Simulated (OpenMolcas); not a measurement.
# A workflow on GeSiH6O (SMILES [SiH3][O][GeH3])

Aim: the energy (HF/ANO-R0), then the energy (CASSCF(2,2)/ANO-R1), then the energy along one coordinate (CASPT2(2,2)/ANO-R1), then an energy scan (SC-NEVPT2(2,2)/ANO-R1), then the energy along one coordinate (MC-PDFT[tPBE](2,2)/ANO-R1) of GeSiH6O. 

The calculation is run with OpenMolcas 26.06.

### 1 Starting point

GeSiH6O: 9 atoms, total charge 0, spin state singlet. As SMILES, `[SiH3][O][GeH3]`. Geometry: relaxed at PBE0-D4/def2-TZVP.

Bond lengths: Si1–O2 1.633 Å, O2–Ge3 1.776 Å, Si1–H4 1.490 Å, Si1–H5 1.484 Å, Si1–H6 1.490 Å, Ge3–H7 1.532 Å, Ge3–H8 1.538 Å, Ge3–H9 1.538 Å. Some angles: Si1–O2–Ge3 134.7°, O2–Si1–H4 111.0°, O2–Si1–H5 108.2°, O2–Si1–H6 111.0°, O2–Ge3–H7 105.5°, O2–Ge3–H8 108.4°, O2–Ge3–H9 108.4°, H4–Si1–H5 109.4°, H4–Si1–H6 107.8°, H5–Si1–H6 109.4°.

### 2 A single-point energy at HF/ANO-R0 (sfX2C) (run 1)

Input file coord.xyz:

```xyz
9

Si    -0.686600     1.033100    -0.921400
O      0.592700     0.201900    -0.339400
Ge     0.809800    -1.049500     0.901700
H     -1.697500     0.113200    -1.514500
H     -0.195800     1.964800    -1.966700
H     -1.355600     1.810800     0.159300
H      2.310800    -1.355600     0.917000
H     -0.018800    -2.280500     0.498400
H      0.329300    -0.484400     2.248700
```

Input file step1.input:

```
* GeH6OSi Hartree-Fock

&GATEWAY
 Coord
 coord.xyz
 Basis
 ANO-R0
 Group
 NoSym

&SEWARD

&SCF
 PrOrbitals
 0

&LOCALISATION
 Occupied
 Freeze
 Pipek-Mezey

&LOCALISATION
 FileOrb
 $Project.LocOrb
 Virtual
 Pipek-Mezey
```

Launch:

```sh
export MOLCAS_MEM=1860
pymolcas step1.input > step1.log
```

Output:

```text
--- Start Module: gateway ---
[...]
--- Stop Module: gateway /rc=_RC_ALL_IS_WELL_ ---
[...]
      Basis functions           38
[...]
       Convergence after  10 Iterations
[...]
::    Total SCF energy                              -2464.3420455896
[...]
      Total spin, S                                     0.0000000000
[...]
      Total electronic charge=   60.000000
      Total            charge=   -0.000000
[...]
      Dipole Moment (debye):
      Origin of the operator (angstrom)=    0.3994   -0.3686    0.2888
                   X=  1.1080E+00               Y= -2.4583E-01               Z=  1.9215E-02           Total=  1.1351E+00
      Quadrupole Moment (debye*angstrom):
[...]
--- Start Module: localisation ---
[...]
--- Stop Module: localisation /rc=_RC_ALL_IS_WELL_ ---
--- Start Module: localisation ---
[...]
--- Stop Module: localisation /rc=_RC_ALL_IS_WELL_ ---
[...]
```

Run time: 4.2 s. Hardware: 1 thread of Arm Neoverse V1, shared host; peak memory 0.42 GiB.

### 3 A single-point energy at CASSCF(2,2)/ANO-R1 (sfX2C, RICD fitting) (run 2)

coord.xyz is that of step 2.

Input file step2.inp:

```
* GeH6OSi CASSCF
>>> EXPORT MOLCAS_PRINT=2
&GATEWAY
COORD
coord.xyz
BASIS
ANO-R0
GROUP
NoSym
&SEWARD
&RASSCF
FILEORB
$CurrDir/step1.LocOrb
ALTER
2
1 28 30
1 31 35
SPIN
1
NACTEL
2 0 0
INACTIVE
29
RAS2
2
ORBLISTING
Nothing
>>> COPY $Project.RunFile RUNFIL1
>>> COPY $Project.RasOrb INPORB
&GATEWAY
COORD
coord.xyz
BASIS
ANO-R1
GROUP
NoSym
RICD
&SEWARD
>>> COPY $Project.RunFile RUNFIL2
&EXPBAS
&RASSCF
FILEORB
$Project.ExpOrb
SPIN
1
NACTEL
2 0 0
INACTIVE
29
RAS2
2
ORBLISTING
Nothing
```

Launch:

```sh
export MOLCAS_MEM=1860
pymolcas step2.inp > step2.log
```

Output:

```text
--- Start Module: gateway ---
[...]
--- Stop Module: gateway /rc=_RC_ALL_IS_WELL_ ---
[...]
      Basis functions           38
[...]
      Number of active orbitals                  2
[...]
      Spin quantum number                      0.0
[...]
      Active orbitals                            2
[...]
      Number of CSFs                             3
[...]
      Number of root(s) required                 1
[...]
      Convergence after 10 iterations
[...]
      printout of CI-coefficients larger than  0.05 for root  1
      energy=   -2464.349325
      conf/sym  11     Coeff  Weight
             1  20   0.99559 0.99120
             3  02  -0.09380 0.00880
      Natural orbitals and occupation numbers for root  1
      sym 1:   1.982404   0.017596
      ************************************************************************************************************************
      *                                                    Final results                                                     *
[...]
::    RASSCF root number  1 Total energy:  -2464.34932542
[...]
      Basis functions          101
[...]
--- Start Module: expbas ---
[...]
--- Stop Module: expbas /rc=_RC_ALL_IS_WELL_ ---
--- Start Module: rasscf ---
[...]
      Convergence after 13 iterations
[...]
      Natural orbitals and occupation numbers for root  1
      sym 1:   1.978795   0.021205
      ************************************************************************************************************************
      *                                                    Final results                                                     *
[...]
::    RASSCF root number  1 Total energy:  -2465.18848400
[...]
      Total electronic charge=   60.000000
      Total            charge=   -0.000000
[...]
      Dipole Moment (debye):
      Origin of the operator (angstrom)=    0.3994   -0.3686    0.2888
                   X= -3.3149E-02               Y= -9.8096E-01               Z=  1.0182E+00           Total=  1.4142E+00
      Quadrupole Moment (debye*angstrom):
[...]
--- Stop Module: rasscf /rc=_RC_ALL_IS_WELL_ ---
[...]
```

It took 18 s on 1 thread of Arm Neoverse V1, shared host; peak memory 0.42 GiB.

### 4 The energy along one coordinate at CASPT2(2,2)/ANO-R1 (sfX2C, RICD fitting, ipea shift 0.25 Eh, pt2 variant SS) (run 3)

Input file step3.inp:

```
>>> COPY $CurrDir/step2.RasOrb $Project.RasOrb
>>> ForEach K in (1, 2, 3, 4, 5, 6, 7, 8, 9)

&GATEWAY
  Coord
  $CurrDir/point$K.xyz
  Basis
  ANO-R1
  Group
  NoSym
  RICD

&SEWARD

&RASSCF
  FileOrb
  $Project.RasOrb
  Spin
  1
  Nactel
  2 0 0
  Inactive
  29
  Ras2
  2
  OrbListing
  Nothing

&CASPT2
  Imaginary
  0.2
  Frozen
  15
>>> EndDo
```

Launch:

```sh
export MOLCAS_MEM=1860
pymolcas step3.inp > step3.log
```

Output:

```text
[...]
      Basis functions          101
[...]
      Number of active orbitals                  2
[...]
      Spin quantum number                      0.0
[...]
      Active orbitals                            2
[...]
      Number of CSFs                             3
[...]
      Number of root(s) required                 1
[...]
      Convergence after 10 iterations
[...]
      Natural orbitals and occupation numbers for root  1
      sym 1:   1.985203   0.014797
      ************************************************************************************************************************
      *                                                    Final results                                                     *
[...]
::    RASSCF root number  1 Total energy:  -2465.17846225
[...]
::    CASPT2 Root  1     Total energy:  -2465.95129395
[...]
      Convergence after 10 iterations
[...]
      Natural orbitals and occupation numbers for root  1
      sym 1:   1.978793   0.021207
      ************************************************************************************************************************
      *                                                    Final results                                                     *
[...]
      Convergence after  9 iterations
[...]
      Natural orbitals and occupation numbers for root  1
      sym 1:   1.776857   0.223143
      ************************************************************************************************************************
      *                                                    Final results                                                     *
[...]
      Convergence after  9 iterations
[...]
      Natural orbitals and occupation numbers for root  1
      sym 1:   1.564121   0.435879
      ************************************************************************************************************************
      *                                                    Final results                                                     *
[...]
      Convergence after  8 iterations
[...]
      Natural orbitals and occupation numbers for root  1
      sym 1:   1.292867   0.707133
      ************************************************************************************************************************
      *                                                    Final results                                                     *
[...]
::    RASSCF root number  1 Total energy:  -2465.06082523
[...]
::    CASPT2 Root  1     Total energy:  -2465.82118981
[...]
      Convergence after  9 iterations
[...]
::    RASSCF root number  1 Total energy:  -2465.05754222
[...]
::    CASPT2 Root  1     Total energy:  -2465.81753017
[...]
```

Run time: 2.1 min. Hardware: 1 thread of Arm Neoverse V1, shared host; peak memory 0.16 GiB.

The scan, from its lowest point:

```csv
H7–Ge3 (Å),energy (kJ/mol)
1.379,19.5
1.532,0.0
1.685,19.6
1.915,80.0
2.221,170.9
2.604,263.2
3.064,328.4
3.677,361.1
4.596,370.7
```

### 5 An energy scan at SC-NEVPT2(2,2)/ANO-R1 (sfX2C, RICD fitting, pt2 variant SC-NEVPT2) (run 4)

Input file step4.inp:

```
>>> EXPORT MOLCAS_PRINT=2
>>> COPY $CurrDir/step2.RasOrb $Project.RasOrb
>>> ForEach K in (1, 2, 3, 4, 5, 6, 7, 8, 9)

&GATEWAY
 Coord
 $CurrDir/point$K.xyz
 Basis
 ANO-R1
 Group
 NoSym
 RICD

&SEWARD

&RASSCF
 FileOrb
 $Project.RasOrb
 Spin
 1
 Nactel
 2 0 0
 Inactive
 29
 Ras2
 2
 OrbListing
 Nothing

&CASPT2
 SC-NEVPT2
 Frozen
 15
>>> EndDo
```

Launch:

```sh
export MOLCAS_MEM=1860
pymolcas step4.inp > step4.log
```

Output:

```text
[...]
      Basis functions          101
[...]
      Number of active orbitals                  2
[...]
      Spin quantum number                      0.0
[...]
      Active orbitals                            2
[...]
      Number of CSFs                             3
[...]
      Number of root(s) required                 1
[...]
      Convergence after 10 iterations
[...]
      printout of CI-coefficients larger than  0.05 for root  1
      energy=   -2465.178462
      conf/sym  11     Coeff  Weight
             1  20   0.99629 0.99260
             3  02  -0.08602 0.00740
      Natural orbitals and occupation numbers for root  1
      sym 1:   1.985203   0.014797
      ************************************************************************************************************************
      *                                                    Final results                                                     *
[...]
::    RASSCF root number  1 Total energy:  -2465.17846225
[...]
      E2 (Variational):          -0.7679504071
[...]
::    SC-NEVPT2 Root  1     Total energy:  -2465.94638840
[...]
      Convergence after 10 iterations
[...]
      Natural orbitals and occupation numbers for root  1
      sym 1:   1.978793   0.021207
      ************************************************************************************************************************
      *                                                    Final results                                                     *
[...]
      Convergence after  9 iterations
[...]
      Natural orbitals and occupation numbers for root  1
      sym 1:   1.776857   0.223143
      ************************************************************************************************************************
      *                                                    Final results                                                     *
[...]
      Convergence after  9 iterations
[...]
      Natural orbitals and occupation numbers for root  1
      sym 1:   1.564121   0.435879
      ************************************************************************************************************************
      *                                                    Final results                                                     *
[...]
      Convergence after  8 iterations
[...]
::    RASSCF root number  1 Total energy:  -2465.06082523
[...]
::    SC-NEVPT2 Root  1     Total energy:  -2465.81993245
[...]
      Convergence after  9 iterations
[...]
::    RASSCF root number  1 Total energy:  -2465.05754222
[...]
      E2 (Variational):          -0.7589284542
[...]
      Reference weight:           0.85597
[...]
::    SC-NEVPT2 Root  1     Total energy:  -2465.81647067
[...]
```

It took 2 min on 1 thread of Arm Neoverse V1, shared host; peak memory 0.16 GiB.

The scan, from its lowest point:

```csv
H7–Ge3 (Å),energy (kJ/mol)
1.379,21.2
1.532,0.0
1.685,18.2
1.915,77.1
2.221,166.7
2.604,257.8
3.064,321.8
3.677,353.2
4.596,362.3
```

### 6 An energy scan at MC-PDFT[tPBE](2,2)/ANO-R1 (sfX2C, RICD fitting) (run 5)

Input file step5.inp:

```
>>> EXPORT MOLCAS_PRINT=2
>>> COPY $CurrDir/step2.RasOrb $Project.RasOrb
>>> ForEach K in (1, 2, 3, 4, 5, 6, 7, 8, 9)
&GATEWAY
Coord = $CurrDir/point$K.xyz
Basis = ANO-R1
Group = NoSym
RICD
&SEWARD
&RASSCF
FileOrb = $Project.RasOrb
Spin = 1
Nactel = 2 0 0
Inactive = 29
Ras2 = 2
OrbListing = Nothing
&MCPDFT
KSDFT = T:PBE
>>> EndDo
```

Launch:

```sh
export MOLCAS_MEM=1860
pymolcas step5.inp > step5.log
```

Output:

```text
--- Start Module: gateway ---
[...]
      Basis functions          101
[...]
      Number of active orbitals                  2
[...]
      Spin quantum number                      0.0
[...]
      Active orbitals                            2
[...]
      Number of CSFs                             3
[...]
      Number of root(s) required                 1
[...]
      Convergence after 10 iterations
[...]
      printout of CI-coefficients larger than  0.05 for root  1
      energy=   -2465.178462
      conf/sym  11     Coeff  Weight
             1  20   0.99629 0.99260
             3  02  -0.08602 0.00740
      Natural orbitals and occupation numbers for root  1
      sym 1:   1.985203   0.014797
      ************************************************************************************************************************
      *                                                    Final results                                                     *
[...]
::    RASSCF root number  1 Total energy:  -2465.17846225
[...]
::    MCPDFT root number  1 Total energy:  -2467.32176436
[...]
      Convergence after 10 iterations
[...]
      Natural orbitals and occupation numbers for root  1
      sym 1:   1.978793   0.021207
      ************************************************************************************************************************
      *                                                    Final results                                                     *
[...]
      Convergence after  9 iterations
[...]
      Natural orbitals and occupation numbers for root  1
      sym 1:   1.776857   0.223143
      ************************************************************************************************************************
      *                                                    Final results                                                     *
[...]
      Convergence after  9 iterations
[...]
      Natural orbitals and occupation numbers for root  1
      sym 1:   1.564121   0.435879
      ************************************************************************************************************************
      *                                                    Final results                                                     *
[...]
      Convergence after  8 iterations
[...]
::    RASSCF root number  1 Total energy:  -2465.06082523
[...]
::    MCPDFT root number  1 Total energy:  -2467.19145246
[...]
      Convergence after  9 iterations
[...]
::    RASSCF root number  1 Total energy:  -2465.05754222
[...]
      Total electronic charge=   60.000000
      Total            charge=   -0.000000
[...]
::    MCPDFT root number  1 Total energy:  -2467.18858807
[...]
```

Run time: 2.1 min. Hardware: 1 thread of Arm Neoverse V1, shared host; peak memory 0.15 GiB.

The scan, from its lowest point:

```csv
H7–Ge3 (Å),energy (kJ/mol)
1.379,23.2
1.532,0.0
1.685,16.0
1.915,72.3
2.221,161.5
2.604,257.2
3.064,329.4
3.677,365.3
4.596,372.8
```

### 7 Outcome

| quantity | value |
| --- | --- |
| run 1, HF/ANO-R0: total energy | -2464.34205 Eh |
| run 1, HF/ANO-R0: dipole moment | 1.14 D |
| run 1, HF/ANO-R0: HOMO energy | -12.29 eV |
| run 1, HF/ANO-R0: LUMO energy | 1.46 eV |
| run 1, HF/ANO-R0: HOMO–LUMO gap | 13.75 eV |
| run 2, CASSCF(2,2)/ANO-R1: total energy | -2465.18848 Eh |
| run 2, CASSCF(2,2)/ANO-R1: dipole moment (CASSCF density) | 1.41 D |
| run 3, CASPT2(2,2)/ANO-R1: lowest energy of the scan | -2465.95871 Eh |
| run 4, SC-NEVPT2(2,2)/ANO-R1: lowest energy of the scan | -2465.95446 Eh |
| run 5, MC-PDFT[tPBE](2,2)/ANO-R1: lowest energy of the scan | -2467.33060 Eh |

**Reading.** Mulliken charges (run 1, HF/ANO-R0) run from -0.44 on O2 to +0.41 on Si1; they depend strongly on the basis.
